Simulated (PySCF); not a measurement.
# C₆N₆Ni (-3): ligand-field states, part 2 of 2

PySCF 2.14.0. Atoms count from 0.

## (6) Ligand-field states: state-averaged CASSCF (bond length × 1.02) in water

What the job is given:

```
{"job": {"kind": "lf", "basis": {"metal": "x2c-TZVPall", "ligand": "x2c-SVPall"}, "nevpt": true, "solvent": "water", "reuse": true}, "charge": -3, "metal": "Ni", "open_shell": "d7"}
Ni     0.000000     0.000000     0.000000
C      0.000000     0.000000     1.999200
N      0.000000     0.000000     3.164200
C      0.000000     0.000000    -1.999200
N      0.000000     0.000000    -3.164200
C      1.999200     0.000000     0.000000
N      3.164200     0.000000     0.000000
C     -1.999200     0.000000     0.000000
N     -3.164200     0.000000     0.000000
C      0.000000     1.999200     0.000000
N      0.000000     3.164200     0.000000
C     -0.000000    -1.999200     0.000000
N     -0.000000    -3.164200     0.000000
```

Method: state-averaged CASSCF of the metal d shell, SC-NEVPT2 on the averaged canonical orbitals, state-interaction spin-orbit coupling.

The log of the run:

```text
basis functions 216, electrons 109, active (7e, 5o)
start from the orbitals of the previous structure
stage 1: DIIS on the effective Fock matrix, level shift 0.30
cycle   1  E = -2065.9585659571  dE = -2.066e+03  max|g| = 5.171e+00
cycle   2  E = -2072.4988873168  dE = -6.540e+00  max|g| = 4.974e-01
cycle   3  E = -2072.8193058090  dE = -3.204e-01  max|g| = 4.176e-01
cycle   4  E = -2072.8669486447  dE = -4.764e-02  max|g| = 1.205e-01
cycle   5  E = -2072.3756811603  dE =  4.913e-01  max|g| = 4.530e-01
cycle   6  E = -2072.8983238601  dE = -5.226e-01  max|g| = 9.466e-02
cycle   7  E = -2072.6377911167  dE =  2.605e-01  max|g| = 3.256e-01
cycle   8  E = -2072.8389780370  dE = -2.012e-01  max|g| = 2.425e-01
cycle   9  E = -2072.4152680863  dE =  4.237e-01  max|g| = 4.252e-01
cycle  10  E = -2071.1637299657  dE =  1.252e+00  max|g| = 1.239e+00
cycle  11  E = -2070.6484572971  dE =  5.153e-01  max|g| = 1.441e+00
cycle  12  E = -2070.3847473676  dE =  2.637e-01  max|g| = 1.510e+00
cycle  13  E = -2070.2378333737  dE =  1.469e-01  max|g| = 1.519e+00
cycle  14  E = -2070.3009140551  dE = -6.308e-02  max|g| = 1.444e+00
cycle  15  E = -2070.4659909480  dE = -1.651e-01  max|g| = 1.352e+00
stage 2: quasi-Newton rotations from the point of smallest gradient
cycle  17  E = -2072.9238947124  dE = -2.557e-02  max|g| = 2.009e-02
cycle  18  E = -2072.9246516307  dE = -7.569e-04  max|g| = 1.897e-02
cycle  19  E = -2072.9248705703  dE = -2.189e-04  max|g| = 7.690e-03
cycle  20  E = -2072.9249154637  dE = -4.489e-05  max|g| = 1.444e-03
cycle  21  E = -2072.9249177816  dE = -2.318e-06  max|g| = 8.794e-04
cycle  22  E = -2072.9249193500  dE = -1.568e-06  max|g| = 7.104e-05
cycle  23  E = -2072.9249193684  dE = -1.838e-08  max|g| = 2.978e-05
cycle  24  E = -2072.9249193712  dE = -2.806e-09  max|g| = 4.949e-06
converged average energy = -2072.9249193712

 mult deg   label        CASSCF/cm-1   NEVPT2/cm-1
   2   2   2Eg                 0.0           0.0
   4   3   4T1g            -1742.1       20722.6
   2   3   2T2g            14828.3       34834.3
   2   3   2T1g            15662.5       35850.8
   2   3   2T1g            21333.9       40729.8
   4   3   4T2g            15486.1       51741.1
   2   3   2T2g            31063.7       58246.0
   4   3   4T1g            30406.1       63016.1
   2   1   2A1g            34656.2       69551.5
   2   3   2T2g            44084.2       69850.4
   2   3   2T1g            38464.5       72439.3
   2   2   2Eg             41609.9       75377.6
   2   3   2T1g            46757.5       78450.6
   2   3   2T2g            49033.7       79780.2
   4   1   4A2g            37643.3       84315.6
   2   1   2A2g            56894.9       87234.5
   2   2   2Eg             57894.5       99408.2
   2   3   2T1g            65808.2      107696.8
   2   2   2Eg             83837.1      112413.1
   2   3   2T2g            89194.8      124075.3

spin-orbit levels / cm-1
      0.00  x4  2Eg 1.00
  19997.43  x2  4T1g 1.00
  20441.82  x4  4T1g 1.00
  21219.13  x2  4T1g 1.00
  21229.46  x4  4T1g 1.00
  34603.66  x4  2T2g 0.91 2T1g 0.08
  35066.40  x2  2T2g 1.00
  35837.62  x4  2T1g 0.91 2T2g 0.08
  36212.38  x2  2T1g 1.00
  40596.09  x4  2T1g 0.99
  41094.63  x2  2T1g 1.00
  51632.70  x4  4T2g 1.00
  51641.52  x2  4T2g 1.00
  51941.52  x4  4T2g 1.00
  52096.45  x2  4T2g 1.00
  58110.15  x2  2T2g 0.99
  58358.29  x4  2T2g 0.99
  62800.01  x4  4T1g 0.99
  62822.29  x2  4T1g 0.99
  63286.93  x4  4T1g 0.99
```

Run time: 27 s. Hardware: 1 thread of Arm Neoverse V1, shared host; peak memory 0.67 GiB.

Warnings kept with the result: strongly covalent, metal-shell active space is small for this complex.

In short:

| quantity | value |
| --- | --- |
| spin-orbit constant ζ | 651 cm⁻¹ |

Powder susceptibility:

| T (K) | χT (cm³ K/mol) | μ(eff) |
| --- | --- | --- |
| 2 | 0.397 | 1.78 |
| 20 | 0.398 | 1.78 |
| 100 | 0.403 | 1.79 |
| 300 | 0.414 | 1.82 |

## (7) Ligand-field states: state-averaged CASSCF (bond length × 1.05) in water

What the job is given:

```
{"job": {"kind": "lf", "basis": {"metal": "x2c-TZVPall", "ligand": "x2c-SVPall"}, "nevpt": true, "solvent": "water", "reuse": true}, "charge": -3, "metal": "Ni", "open_shell": "d7"}
Ni     0.000000     0.000000     0.000000
C      0.000000     0.000000     2.058000
N      0.000000     0.000000     3.223000
C      0.000000     0.000000    -2.058000
N      0.000000     0.000000    -3.223000
C      2.058000     0.000000     0.000000
N      3.223000     0.000000     0.000000
C     -2.058000     0.000000     0.000000
N     -3.223000     0.000000     0.000000
C      0.000000     2.058000     0.000000
N      0.000000     3.223000     0.000000
C     -0.000000    -2.058000     0.000000
N     -0.000000    -3.223000     0.000000
```

Method: state-averaged CASSCF of the metal d shell, SC-NEVPT2 on the averaged canonical orbitals, state-interaction spin-orbit coupling.

The log of the run:

```text
basis functions 216, electrons 109, active (7e, 5o)
start from the orbitals of the previous structure
stage 1: DIIS on the effective Fock matrix, level shift 0.30
cycle   1  E = -2069.6124350810  dE = -2.070e+03  max|g| = 3.124e+00
cycle   2  E = -2072.7586814527  dE = -3.146e+00  max|g| = 3.735e-01
cycle   3  E = -2072.8664354508  dE = -1.078e-01  max|g| = 1.783e-01
cycle   4  E = -2072.4589410817  dE =  4.075e-01  max|g| = 4.767e-01
cycle   5  E = -2072.6725308058  dE = -2.136e-01  max|g| = 3.026e-01
cycle   6  E = -2072.1527654742  dE =  5.198e-01  max|g| = 5.834e-01
cycle   7  E = -2072.8854345576  dE = -7.327e-01  max|g| = 9.890e-02
cycle   8  E = -2072.8862900860  dE = -8.555e-04  max|g| = 1.217e-01
cycle   9  E = -2072.8671898149  dE =  1.910e-02  max|g| = 1.602e-01
cycle  10  E = -2072.8112812127  dE =  5.591e-02  max|g| = 2.283e-01
cycle  11  E = -2072.7039974806  dE =  1.073e-01  max|g| = 2.861e-01
cycle  12  E = -2072.6439373405  dE =  6.006e-02  max|g| = 3.342e-01
cycle  13  E = -2072.5323363664  dE =  1.116e-01  max|g| = 3.736e-01
cycle  14  E = -2072.4588658049  dE =  7.347e-02  max|g| = 4.048e-01
cycle  15  E = -2072.0093462734  dE =  4.495e-01  max|g| = 7.544e-01
stage 2: quasi-Newton rotations from the point of smallest gradient
cycle  17  E = -2072.9521241365  dE = -6.669e-02  max|g| = 5.137e-02
cycle  18  E = -2072.9553052159  dE = -3.181e-03  max|g| = 3.772e-02
cycle  19  E = -2072.9563124982  dE = -1.007e-03  max|g| = 6.669e-03
cycle  20  E = -2072.9563691647  dE = -5.667e-05  max|g| = 1.752e-03
cycle  21  E = -2072.9563796628  dE = -1.050e-05  max|g| = 5.327e-04
cycle  22  E = -2072.9563801723  dE = -5.095e-07  max|g| = 2.118e-04
cycle  23  E = -2072.9563803720  dE = -1.997e-07  max|g| = 3.410e-05
cycle  24  E = -2072.9563803748  dE = -2.818e-09  max|g| = 9.362e-06
converged average energy = -2072.9563803748

 mult deg   label        CASSCF/cm-1   NEVPT2/cm-1
   2   2   2Eg                 0.0           0.0
   4   3   4T1g            -4802.2       15984.2
   2   3   2T2g            12252.0       30678.7
   2   3   2T1g            13171.1       31640.4
   2   3   2T1g            18697.9       36575.3
   4   3   4T2g             9695.1       43264.9
   2   3   2T2g            26872.4       53094.7
   4   3   4T1g            25123.2       54946.7
   2   1   2A1g            29147.1       61362.0
   2   3   2T1g            33085.1       64394.9
   2   3   2T2g            39720.6       65638.2
   2   2   2Eg             36203.4       67351.3
   2   3   2T2g            44289.1       69516.0
   2   3   2T1g            41536.2       71143.8
   4   1   4A2g            28742.7       72257.7
   2   1   2A2g            51856.4       79565.3
   2   2   2Eg             50014.4       89069.0
   2   3   2T1g            57790.2       95653.4
   2   2   2Eg             78536.7      103671.9
   2   3   2T2g            82056.2      113018.9

spin-orbit levels / cm-1
      0.00  x4  2Eg 1.00
  15249.38  x2  4T1g 1.00
  15706.59  x4  4T1g 1.00
  16504.64  x2  4T1g 1.00
  16520.76  x4  4T1g 1.00
  30418.44  x4  2T2g 0.89 2T1g 0.10
  30939.40  x2  2T2g 1.00
  31643.23  x4  2T1g 0.90 2T2g 0.10
  32022.08  x2  2T1g 1.00
  36438.63  x4  2T1g 0.99
  36947.81  x2  2T1g 1.00
  43175.04  x4  4T2g 1.00
  43184.51  x2  4T2g 1.00
  43497.76  x4  4T2g 0.99
  43644.62  x2  4T2g 1.00
  52919.03  x2  2T2g 0.94 4T1g 0.06
  53173.50  x4  2T2g 0.96 4T1g 0.04
  54761.70  x4  4T1g 0.97 2T2g 0.03
  54815.58  x2  4T1g 0.94 2T2g 0.06
  55253.66  x4  4T1g 0.99
```

Wall time 27 s (1 thread of Arm Neoverse V1, shared host); peak memory 0.64 GiB.

Warnings kept with the result: strongly covalent, metal-shell active space is small for this complex.

From this job:

| quantity | value |
| --- | --- |
| spin-orbit constant ζ | 658 cm⁻¹ |

Powder susceptibility:

| T (K) | χT (cm³ K/mol) | μ(eff) |
| --- | --- | --- |
| 2 | 0.401 | 1.79 |
| 20 | 0.403 | 1.79 |
| 100 | 0.408 | 1.81 |
| 300 | 0.422 | 1.84 |

## (8) Ligand-field states: state-averaged CASSCF (bond length × 1.09) in water

What the job is given:

```
{"job": {"kind": "lf", "basis": {"metal": "x2c-TZVPall", "ligand": "x2c-SVPall"}, "nevpt": true, "solvent": "water", "reuse": true}, "charge": -3, "metal": "Ni", "open_shell": "d7"}
Ni     0.000000     0.000000     0.000000
C      0.000000     0.000000     2.136400
N      0.000000     0.000000     3.301400
C      0.000000     0.000000    -2.136400
N      0.000000     0.000000    -3.301400
C      2.136400     0.000000     0.000000
N      3.301400     0.000000     0.000000
C     -2.136400     0.000000     0.000000
N     -3.301400     0.000000     0.000000
C      0.000000     2.136400     0.000000
N      0.000000     3.301400     0.000000
C     -0.000000    -2.136400     0.000000
N     -0.000000    -3.301400     0.000000
```

With the program's defaults for keys left out, this is: state-averaged CASSCF of the metal d shell, SC-NEVPT2 on the averaged canonical orbitals, state-interaction spin-orbit coupling.

The log of the run:

```text
basis functions 216, electrons 109, active (7e, 5o)
start from the orbitals of the previous structure
stage 1: DIIS on the effective Fock matrix, level shift 0.30
cycle   1  E = -2068.9175122496  dE = -2.069e+03  max|g| = 3.318e+00
cycle   2  E = -2072.7189388422  dE = -3.801e+00  max|g| = 3.731e-01
cycle   3  E = -2072.8947070272  dE = -1.758e-01  max|g| = 2.824e-01
cycle   4  E = -2072.8616989735  dE =  3.301e-02  max|g| = 1.870e-01
cycle   5  E = -2072.2798194854  dE =  5.819e-01  max|g| = 5.470e-01
cycle   6  E = -2072.8571690533  dE = -5.773e-01  max|g| = 1.562e-01
cycle   7  E = -2072.4879190504  dE =  3.693e-01  max|g| = 4.208e-01
cycle   8  E = -2072.9425598010  dE = -4.546e-01  max|g| = 8.957e-02
cycle   9  E = -2072.7503692211  dE =  1.922e-01  max|g| = 2.807e-01
cycle  10  E = -2072.9520387068  dE = -2.017e-01  max|g| = 8.254e-02
cycle  11  E = -2072.8388228151  dE =  1.132e-01  max|g| = 2.118e-01
cycle  12  E = -2072.8937711837  dE = -5.495e-02  max|g| = 1.918e-01
cycle  13  E = -2072.0311569150  dE =  8.626e-01  max|g| = 7.189e-01
cycle  14  E = -2071.6334380663  dE =  3.977e-01  max|g| = 9.156e-01
cycle  15  E = -2071.2678287143  dE =  3.656e-01  max|g| = 1.078e+00
stage 2: quasi-Newton rotations from the point of smallest gradient
cycle  17  E = -2072.9762958053  dE = -2.426e-02  max|g| = 2.602e-02
cycle  18  E = -2072.9774853740  dE = -1.190e-03  max|g| = 1.693e-02
cycle  19  E = -2072.9779265056  dE = -4.411e-04  max|g| = 5.290e-03
cycle  20  E = -2072.9779537953  dE = -2.729e-05  max|g| = 4.591e-03
cycle  21  E = -2072.9779649418  dE = -1.115e-05  max|g| = 7.753e-04
cycle  22  E = -2072.9779658876  dE = -9.458e-07  max|g| = 9.099e-05
cycle  23  E = -2072.9779659305  dE = -4.290e-08  max|g| = 1.902e-05
cycle  24  E = -2072.9779659334  dE = -2.893e-09  max|g| = 3.725e-06
converged average energy = -2072.9779659334

 mult deg   label        CASSCF/cm-1   NEVPT2/cm-1
   2   2   2Eg                 0.0           0.0
   4   3   4T1g            -8124.8       10878.3
   2   3   2T2g             9452.5       26276.8
   2   3   2T1g            10486.3       27156.8
   2   3   2T1g            15789.4       32094.6
   4   3   4T2g             3464.3       34146.1
   4   3   4T1g            19487.2       46292.2
   2   3   2T2g            22151.0       46708.0
   2   1   2A1g            23217.3       52550.4
   2   3   2T1g            27303.8       55731.9
   2   2   2Eg             30374.3       58734.9
   4   1   4A2g            19155.6       59233.8
   2   3   2T2g            39894.8       59467.8
   2   3   2T2g            34331.6       60813.0
   2   3   2T1g            35702.9       63530.6
   2   1   2A2g            46439.9       71318.9
   2   2   2Eg             41402.5       77480.7
   2   3   2T1g            49483.6       82436.5
   2   2   2Eg             73015.9       94651.3
   2   3   2T2g            74655.1      101170.4

spin-orbit levels / cm-1
      0.00  x4  2Eg 0.99
  10142.00  x2  4T1g 1.00
  10614.01  x4  4T1g 1.00
  11434.67  x2  4T1g 1.00
  11463.78  x4  4T1g 0.99
  25964.58  x4  2T2g 0.87 2T1g 0.11
  26577.94  x2  2T2g 0.99
  27186.53  x4  2T1g 0.88 2T2g 0.11
  27564.39  x2  2T1g 0.99
  31951.97  x4  2T1g 0.98
  32472.80  x2  2T1g 0.99
  34093.40  x4  4T2g 0.99
  34113.02  x2  4T2g 0.99
  34447.07  x4  4T2g 0.98
  34571.62  x2  4T2g 0.99
  45842.25  x2  4T1g 0.79 2T2g 0.21
  45979.87  x4  4T1g 0.91 2T2g 0.09
  46571.91  x4  4T1g 0.88 2T2g 0.11
  46875.82  x2  2T2g 0.79 4T1g 0.21
  46913.21  x2  4T1g 1.00
```

Wall time 27 s (1 thread of Arm Neoverse V1, shared host); peak memory 0.64 GiB.

Warnings kept with the result: strongly covalent, metal-shell active space is small for this complex.

Key values:

| quantity | value |
| --- | --- |
| spin-orbit constant ζ | 664 cm⁻¹ |

Powder susceptibility:

| T (K) | χT (cm³ K/mol) | μ(eff) |
| --- | --- | --- |
| 2 | 0.408 | 1.81 |
| 20 | 0.409 | 1.81 |
| 100 | 0.416 | 1.82 |
| 300 | 0.433 | 1.86 |

## (9) The runs side by side

From the NEVPT2 states (cm⁻¹; the spread is that of the fitted one-electron ligand-field levels):

| step | setting | ground state | next state | orbital spread | Racah B | ζ | μ(eff), 300 K |
| --- | --- | --- | --- | --- | --- | --- | --- |
| 2 | as given | 2Eg | 4T1g at 24373 | 35761 | 1257 | 646 | 1.81 |
| 3 | bond length × 0.92 | 2Eg | 4T1g at 43887 | 52497 | 1235 | 618 | 1.78 |
| 4 | bond length × 0.95 | 2Eg | 4T1g at 35575 | 45328 | 1260 | 630 | 1.79 |
| 5 | bond length × 0.98 | 2Eg | 4T1g at 28484 | 39276 | 1258 | 640 | 1.80 |
| 6 | bond length × 1.02 | 2Eg | 4T1g at 20723 | 32567 | 1263 | 651 | 1.82 |
| 7 | bond length × 1.05 | 2Eg | 4T1g at 15984 | 28395 | 1273 | 658 | 1.84 |
| 8 | bond length × 1.09 | 2Eg | 4T1g at 10878 | 24035 | 1255 | 664 | 1.86 |

## (10) Outcome

The summary covers parts 1 to 2.

| quantity | value |
| --- | --- |
| spin-orbit constant ζ (step 2, state-averaged CASSCF in water) | 646 cm⁻¹ |
| ground multiplicity, μ(eff) at 300 K (step 2, 6 donors at 1.96 Å) | 2, 1.81 μB |
| ground multiplicity, μ(eff) at 300 K (step 3, 6 donors at 1.80 Å) | 2, 1.78 μB |
| ground multiplicity, μ(eff) at 300 K (step 4, 6 donors at 1.86 Å) | 2, 1.79 μB |
| ground multiplicity, μ(eff) at 300 K (step 5, 6 donors at 1.92 Å) | 2, 1.80 μB |
| ground multiplicity, μ(eff) at 300 K (step 6, 6 donors at 2.00 Å) | 2, 1.82 μB |
| ground multiplicity, μ(eff) at 300 K (step 7, 6 donors at 2.06 Å) | 2, 1.84 μB |
| ground multiplicity, μ(eff) at 300 K (step 8, 6 donors at 2.14 Å) | 2, 1.86 μB |

What this shows: In step 2, χT goes from 0.39 at 2 K to 0.41 cm³ K/mol at 300 K: nearly flat, so one level governs the whole range. In step 6 the ground spin is not settled: NEVPT2 puts multiplicity 2 lowest, 20723 cm⁻¹ below multiplicity 4, and CASSCF favours 4. In step 7 the ground spin is not settled: NEVPT2 puts multiplicity 2 lowest, 15984 cm⁻¹ below multiplicity 4, and CASSCF favours 4. In step 8 the ground spin is not settled: NEVPT2 puts multiplicity 2 lowest, 10878 cm⁻¹ below multiplicity 4, and CASSCF favours 4. The spread of the ligand-field levels runs from 24035 cm⁻¹ (bond length × 1.09) to 52497 cm⁻¹ (bond length × 0.92); μ(eff) at 300 K: 1.78 to 1.86 μB. The bonding is strongly covalent, and an active space of the metal's shell alone is small for it, so these values are rough.
